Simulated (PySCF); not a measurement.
# H4MoN2O2: NMR shieldings

Aim: compute the NMR shieldings of H4MoN2O2 (`[NH]=[Mo](=[NH])([OH])[OH]`).

Programs: PySCF 2.14.0, with routines of our own; each step states its level. All values are computed. Atoms count from 0.

## Step 1: The starting structure

9 atoms, charge 0, multiplicity 1; geometry from: GFN2-xTB.

## Step 2: Relaxing the molecule at PBE0-D3(BJ)/def2-SVP

The job: settings as JSON, then the geometry in Å.

```
{"job": {"xc": "PBE0", "basis": "def2-SVP", "d3": "d3bj", "grid": 1, "maxiter": 30, "shake": 0.03, "kind": "geom"}, "charge": 0, "multiplicity": 1}
Mo    -0.007880    -0.091150    -0.028810
N      0.014700     0.111630     1.679680
H      0.205050     0.225350     2.637750
N      1.599320     0.221840    -0.759150
H      2.459330     0.354040    -1.023290
O     -1.185240     1.285430    -0.666310
H     -1.597590     2.084320    -0.870680
O     -0.600060    -1.657700    -0.467410
H     -0.754890    -2.603200    -0.527440
```

On the command line:

```bash
$ OMP_NUM_THREADS=1 python heavy_run.py task.json out
```

This one command runs all jobs of the session in turn.

Log:

```text
step   0  E = -330.10781239  max force = 0.176858
step   1  E = -330.13892554  max force = 0.039190
step   2  E = -330.14265903  max force = 0.022195
step   3  E = -330.14561884  max force = 0.010946
step   4  E = -330.14953032  max force = 0.016525
step   5  E = -330.15094778  max force = 0.009719
step   6  E = -330.15175262  max force = 0.002623
step   7  E = -330.15186250  max force = 0.001522
step   8  E = -330.15192117  max force = 0.000564
step   9  E = -330.15193682  max force = 0.000433
step  10  E = -330.15197746  max force = 0.002132
step  11  E = -330.15201334  max force = 0.003083
step  12  E = -330.15208719  max force = 0.002162
step  13  E = -330.15215655  max force = 0.001146
step  14  E = -330.15218642  max force = 0.001373
step  15  E = -330.15236141  max force = 0.003111
step  16  E = -330.15251230  max force = 0.002942
step  17  E = -330.15120227  max force = 0.007069
step  18  E = -330.15288974  max force = 0.002351
step  19  E = -330.15286259  max force = 0.004400
step  20  E = -330.15306895  max force = 0.001581
step  21  E = -330.15312389  max force = 0.001691
step  22  E = -330.15317142  max force = 0.000597
step  23  E = -330.15322017  max force = 0.000616
step  24  E = -330.15326587  max force = 0.000942
step  25  E = -330.15329570  max force = 0.001185
step  26  E = -330.15336580  max force = 0.001376
step  27  E = -330.15357957  max force = 0.002215
step  28  E = -330.15244316  max force = 0.008926
step  29  E = -330.15379192  max force = 0.003744
step  30  E = -330.15386499  max force = 0.003031
optimisation not converged
```

Run time: 3.2 min. Hardware: 1 thread of Arm Neoverse V1, shared host; peak memory 0.42 GiB.

Relaxation path: (the energy doesn't fall at every step)

```csv
step,energy from step 0 (eV),largest force component (eV/Å)
0,0.0000,9.0944
1,-0.8466,2.0152
2,-0.9482,1.1413
3,-1.0288,0.5629
4,-1.1352,0.8497
5,-1.1738,0.4998
6,-1.1957,0.1349
7,-1.1987,0.0783
8,-1.2003,0.0290
9,-1.2007,0.0223
10,-1.2018,0.1096
11,-1.2028,0.1585
12,-1.2048,0.1112
13,-1.2067,0.0589
14,-1.2075,0.0706
15,-1.2122,0.1600
16,-1.2163,0.1513
17,-1.1807,0.3635
18,-1.2266,0.1209
19,-1.2259,0.2263
20,-1.2315,0.0813
21,-1.2330,0.0870
22,-1.2343,0.0307
23,-1.2356,0.0317
24,-1.2369,0.0484
25,-1.2377,0.0609
26,-1.2396,0.0708
27,-1.2454,0.1139
28,-1.2145,0.4590
29,-1.2512,0.1925
30,-1.2532,0.1559
```

Distances of close pairs at the start and the end, largest changes first:

```csv
bond,before (Å),after (Å),change (Å)
Mo0–O7,1.731,1.887,+0.156
N3–H4,0.909,1.017,+0.108
Mo0–N3,1.793,1.721,-0.072
O5–H6,0.922,0.963,+0.041
N1–H2,0.983,1.018,+0.034
Mo0–O5,1.920,1.891,-0.030
Mo0–N1,1.721,1.726,+0.005
O7–H8,0.960,0.963,+0.003
```

The next job starts from the end point, and lists it.

The optimisation stopped before it met its thresholds, so this geometry is not quite a stationary point, and what follows inherits that.

```csv
at the end point,value
point group (found at 0.08 Å tolerance),C1
"rotational constants (GHz, main isotopes)","3.684, 3.315, 3.158"
dipole moment (D),2.91
```

## Step 3: NMR shieldings: PBE0/pcSseg-1 Mo:us-x2c-TZVPall-2c, spin–orbit

The job: settings as JSON, then the geometry in Å.

```
{"job": {"kind": "hnmr", "xc": "PBE0", "basis": {"default": "pcSseg-1", "Mo": "us-x2c-TZVPall-2c"}, "rel": "so"}, "charge": 0, "multiplicity": 1}
Mo    -0.043667    -0.060113    -0.188886
N      0.309008     0.382480     1.441537
H      0.917861     0.471869     2.251953
N      1.404006    -0.428507    -1.043808
H      2.403419    -0.510687    -1.213191
O     -0.916382     1.386399    -1.037995
H     -1.173783     2.199552    -0.591347
O     -1.102411    -1.622265    -0.189588
H     -1.665312    -1.888169     0.545665
```

With the program's defaults for keys left out, this is: PBE0/pcSseg-1 Mo:us-x2c-TZVPall-2c GIAO NMR shielding, X2C with spin-orbit coupling, screened-nuclear two-electron part, Gaussian nuclei, gas phase.

Log:

```text
spin-free SCF
coarse grid: 38664 points
cycle   1  E = -4308.9920815782  dE =  1.030e+00  |g| = 2.691e+00  |ddm| = 5.775e+00
cycle   2  E = -4297.2266187770  dE =  1.177e+01  |g| = 8.843e+00  |ddm| = 5.510e+00
cycle   3  E = -4309.9662004206  dE = -1.274e+01  |g| = 1.698e+00  |ddm| = 3.923e+00
cycle   4  E = -4310.3639224348  dE = -3.977e-01  |g| = 7.704e-01  |ddm| = 8.473e-01
cycle   5  E = -4310.4615044034  dE = -9.758e-02  |g| = 2.168e-01  |ddm| = 4.342e-01
cycle   6  E = -4310.4631389101  dE = -1.635e-03  |g| = 1.698e-01  |ddm| = 1.588e-01
cycle   7  E = -4310.4683628144  dE = -5.224e-03  |g| = 4.917e-02  |ddm| = 8.533e-02
cycle   8  E = -4310.4688735549  dE = -5.107e-04  |g| = 1.095e-02  |ddm| = 3.209e-02
cycle   9  E = -4310.4688957209  dE = -2.217e-05  |g| = 5.265e-03  |ddm| = 9.074e-03
cycle  10  E = -4310.4688997125  dE = -3.992e-06  |g| = 2.618e-03  |ddm| = 3.056e-03
final grid: 80296 points
cycle  11  E = -4310.4683695399  dE =  1.021e-05  |g| = 8.044e-03  |ddm| = 5.252e-03
cycle  12  E = -4310.4682531819  dE =  1.164e-04  |g| = 2.670e-02  |ddm| = 1.615e-02
cycle  13  E = -4310.4683804610  dE = -1.273e-04  |g| = 2.039e-03  |ddm| = 1.246e-02
cycle  14  E = -4310.4683812480  dE = -7.870e-07  |g| = 2.056e-04  |ddm| = 1.143e-03
cycle  15  E = -4310.4683812531  dE = -5.092e-09  |g| = 1.281e-04  |ddm| = 1.957e-04
cycle  16  E = -4310.4683812555  dE = -2.366e-09  |g| = 7.479e-05  |ddm| = 1.118e-04
converged SCF energy = -4310.4683812555
two-component SCF
cycle   1  E = -4310.2510018874  dE = -4.310e+03  |FDS-SDF| = 2.152e+01
cycle   2  E = -4310.7312500917  dE = -4.802e-01  |FDS-SDF| = 1.769e-01
cycle   3  E = -4310.7314583254  dE = -2.082e-04  |FDS-SDF| = 5.501e-03
cycle   4  E = -4310.7314645895  dE = -6.264e-06  |FDS-SDF| = 4.805e-03
cycle   5  E = -4310.7314664819  dE = -1.892e-06  |FDS-SDF| = 3.180e-03
cycle   6  E = -4310.7314686791  dE = -2.197e-06  |FDS-SDF| = 9.591e-04
cycle   7  E = -4310.7314691114  dE = -4.324e-07  |FDS-SDF| = 4.863e-04
cycle   8  E = -4310.7314691848  dE = -7.338e-08  |FDS-SDF| = 1.831e-04
cycle   9  E = -4310.7314692021  dE = -1.729e-08  |FDS-SDF| = 9.278e-05
cycle  10  E = -4310.7314692051  dE = -3.022e-09  |FDS-SDF| = 4.045e-05
converged, E = -4310.7314692051

Field gradients (au) and densities at the nuclei (bohr^-3)
atom        Vxx        Vyy        Vzz        centre      nuclear mean
  0 Mo    -0.0979    -0.5073     0.6053      81967.364      81759.362
  1 N      0.1101     0.1586    -0.2687        186.290        186.290
  2 H     -0.1961    -0.2049     0.4010          0.361          0.361
  3 N     -0.0365    -0.1807     0.2171        186.263        186.262
  4 H     -0.2007    -0.2034     0.4041          0.359          0.359
  5 O     -0.3877    -0.9400     1.3277        282.261        282.260
  6 H     -0.2336    -0.2497     0.4833          0.351          0.351
  7 O     -0.4516    -0.8764     1.3280        282.275        282.275
  8 H     -0.2326    -0.2481     0.4807          0.352          0.352
without picture change
  0 Mo                           0.6673                    146260.293

Core orbital energies (eV)
atom   shell        mean    spread
  0 Mo 1s       -19874.189   0.000
  0 Mo 2s        -2829.642   0.000
  0 Mo 3s         -493.093   0.000
  0 Mo 4s          -71.774   0.000
  0 Mo 2p1/2     -2601.010   0.000
  0 Mo 2p3/2     -2494.654   0.006
  0 Mo 3p1/2      -405.802   0.000
  0 Mo 3p3/2      -388.041   0.018
  0 Mo 4p1/2       -46.346   0.000
  0 Mo 4p3/2       -43.817   0.188
  0 Mo 3d3/2      -233.911   0.023
  0 Mo 3d5/2      -230.625   0.031

vertical triplet (scalar unrestricted SCF): 3.781 eV

Shielding tensors (ppm)
atom      isotropic    diamagn.    paramagn.     s11        s22        s33       span
  0 Mo       28.46     3772.09    -3743.63     -86.01      73.66      97.72     183.73
  1 N      -158.95      326.89     -485.84    -456.45     -99.56      79.16     535.61
  2 H        21.68       31.42       -9.74      11.24      23.86      29.94      18.70
  3 N      -167.54      326.52     -494.06    -376.52    -140.31      14.21     390.72
  4 H        21.38       31.09       -9.71      13.72      23.59      26.82      13.10
  5 O       127.23      392.02     -264.78    -103.19     212.19     272.70     375.89
  6 H        25.23       30.28       -5.04      21.59      24.04      30.07       8.48
  7 O       118.22      391.62     -273.40    -136.21     209.17     281.71     417.93
  8 H        24.85       30.26       -5.40      21.85      23.72      28.99       7.15
```

Wall time 2.8 min (1 thread of Arm Neoverse V1, shared host); peak memory 1.2 GiB.

Key values:

```csv
quantity,value
energy from spin-orbit coupling,-0.2631 Eh
```

## Step 4: NMR shieldings: PBE0/pcSseg-1 Mo:us-x2c-TZVPall-2c, spin-free

The job, as its differences from that of step 3:

```diff
@@ -1,2 +1,2 @@
-{"job": {"kind": "hnmr", "xc": "PBE0", "basis": {"default": "pcSseg-1", "Mo": "us-x2c-TZVPall-2c"}, "rel": "so"}, "charge": 0, "multiplicity": 1}
+{"job": {"kind": "hnmr", "xc": "PBE0", "basis": {"default": "pcSseg-1", "Mo": "us-x2c-TZVPall-2c"}, "rel": "sf"}, "charge": 0, "multiplicity": 1}
 Mo    -0.043667    -0.060113    -0.188886
```

Method: PBE0/pcSseg-1 Mo:us-x2c-TZVPall-2c GIAO NMR shielding, spin-free X2C, Gaussian nuclei, gas phase.

Log:

```text
spin-free SCF
coarse grid: 38664 points
cycle   1  E = -4308.9920815782  dE =  1.030e+00  |g| = 2.691e+00  |ddm| = 5.775e+00
cycle   2  E = -4297.2266187770  dE =  1.177e+01  |g| = 8.843e+00  |ddm| = 5.510e+00
cycle   3  E = -4309.9662004206  dE = -1.274e+01  |g| = 1.698e+00  |ddm| = 3.923e+00
cycle   4  E = -4310.3639224348  dE = -3.977e-01  |g| = 7.704e-01  |ddm| = 8.473e-01
cycle   5  E = -4310.4615044034  dE = -9.758e-02  |g| = 2.168e-01  |ddm| = 4.342e-01
cycle   6  E = -4310.4631389101  dE = -1.635e-03  |g| = 1.698e-01  |ddm| = 1.588e-01
cycle   7  E = -4310.4683628144  dE = -5.224e-03  |g| = 4.917e-02  |ddm| = 8.533e-02
cycle   8  E = -4310.4688735549  dE = -5.107e-04  |g| = 1.095e-02  |ddm| = 3.209e-02
cycle   9  E = -4310.4688957209  dE = -2.217e-05  |g| = 5.265e-03  |ddm| = 9.074e-03
cycle  10  E = -4310.4688997125  dE = -3.992e-06  |g| = 2.618e-03  |ddm| = 3.056e-03
final grid: 80296 points
cycle  11  E = -4310.4683695399  dE =  1.021e-05  |g| = 8.044e-03  |ddm| = 5.252e-03
cycle  12  E = -4310.4682531819  dE =  1.164e-04  |g| = 2.670e-02  |ddm| = 1.615e-02
cycle  13  E = -4310.4683804610  dE = -1.273e-04  |g| = 2.039e-03  |ddm| = 1.246e-02
cycle  14  E = -4310.4683812480  dE = -7.870e-07  |g| = 2.056e-04  |ddm| = 1.143e-03
cycle  15  E = -4310.4683812531  dE = -5.092e-09  |g| = 1.281e-04  |ddm| = 1.957e-04
cycle  16  E = -4310.4683812555  dE = -2.366e-09  |g| = 7.479e-05  |ddm| = 1.118e-04
converged SCF energy = -4310.4683812555
check of the scalar solution
cycle   1  E = -4310.4683812555  dE = -4.310e+03  |FDS-SDF| = 2.703e+00
cycle   2  E = -4310.4689003813  dE = -5.191e-04  |FDS-SDF| = 2.441e-03
cycle   3  E = -4310.4689003660  dE =  1.536e-08  |FDS-SDF| = 3.146e-04
cycle   4  E = -4310.4689003242  dE =  4.174e-08  |FDS-SDF| = 5.451e-04
cycle   5  E = -4310.4689003866  dE = -6.238e-08  |FDS-SDF| = 1.351e-05
cycle   6  E = -4310.4689003866  dE = -4.547e-12  |FDS-SDF| = 4.189e-06
converged, E = -4310.4689003866

Field gradients (au) and densities at the nuclei (bohr^-3)
atom        Vxx        Vyy        Vzz        centre      nuclear mean
  0 Mo    -0.0977    -0.5074     0.6051      81943.728      81735.728
  1 N      0.1102     0.1584    -0.2686        186.290        186.290
  2 H     -0.1961    -0.2049     0.4010          0.361          0.361
  3 N     -0.0363    -0.1806     0.2169        186.263        186.263
  4 H     -0.2007    -0.2034     0.4041          0.359          0.359
  5 O     -0.3878    -0.9398     1.3276        282.261        282.260
  6 H     -0.2336    -0.2497     0.4833          0.351          0.351
  7 O     -0.4518    -0.8762     1.3279        282.275        282.275
  8 H     -0.2326    -0.2481     0.4807          0.352          0.352
without picture change
  0 Mo                           0.6677                    146263.008

Core orbital energies (eV)
atom   shell        mean    spread
  0 Mo 1s       -19874.773   0.000
  0 Mo 2s        -2829.756   0.000
  0 Mo 3s         -493.120   0.000
  0 Mo 4s          -71.780   0.000
  0 Mo 2p        -2529.243   0.011
  0 Mo 3p         -393.821   0.031
  0 Mo 4p          -44.639   0.308
  0 Mo 3d         -231.949   0.034

Shielding tensors (ppm)
atom      isotropic    diamagn.    paramagn.     s11        s22        s33       span
  0 Mo     -404.73     4020.35    -4425.08    -517.24    -354.19    -342.75     174.48
  1 N      -151.17      326.75     -477.92    -441.86     -88.38      76.74     518.60
  2 H        22.30       31.44       -9.14      12.33      24.51      30.06      17.73
  3 N      -159.50      326.38     -485.88    -361.66    -128.69      11.86     373.52
  4 H        22.05       31.11       -9.07      14.73      24.31      27.10      12.37
  5 O       126.62      391.92     -265.30    -102.49     209.14     273.22     375.71
  6 H        25.25       30.28       -5.02      21.72      24.05      30.00       8.27
  7 O       117.24      391.52     -274.29    -135.25     205.81     281.15     416.40
  8 H        24.85       30.26       -5.41      21.95      23.72      28.87       6.92
```

It took 47 s on 1 thread of Arm Neoverse V1, shared host; peak memory 1.1 GiB.

## Step 5: Shieldings side by side

```csv
run,Mo0,N3,N1,O7,H4,H2,O5,time
"step 3, PBE0/pcSseg-1 Mo:us-x2c-TZVPall-2c, spin–orbit",28.5,-167.5,-159.0,118.2,21.4,21.7,127.2,2.8 min
"step 4, PBE0/pcSseg-1 Mo:us-x2c-TZVPall-2c, spin-free",-404.7,-159.5,-151.2,117.2,22.0,22.3,126.6,47 s
```

## Step 6: Outcome

| quantity | value |
| --- | --- |
| point group | C1 |
| rotational constants (main isotopes) | 3.68, 3.31, 3.16 GHz |
| energy from spin-orbit coupling (step 3, PBE0/pcSseg-1 Mo:us-x2c-TZVPall-2c, spin–orbit) | -0.2631 Eh |
| shieldings (step 3, PBE0/pcSseg-1 Mo:us-x2c-TZVPall-2c, spin–orbit) | Mo0 28.5, N1 -159.0, N3 -167.5, O5 127.2, O7 118.2 ppm |
| shieldings (step 4, PBE0/pcSseg-1 Mo:us-x2c-TZVPall-2c, spin-free) | Mo0 -404.7, N1 -151.2, N3 -159.5, O5 126.6, O7 117.2 ppm |

In words: The start was shaken at random, so part of the energy gained undoes that. The optimisation took 30 steps and gained 1.253 eV; among the close pairs (by a distance rule), Mo0–O7 changed most, from 1.731 to 1.887 Å. A contracted two-component basis is stiff near heavy nuclei, so the absolute shieldings of the heavy atoms from it are rough. In step 3, N1 has the widest tensor, 536 ppm. Mo0 moves most between the runs, by 433 ppm; the labels say what changes from run to run.
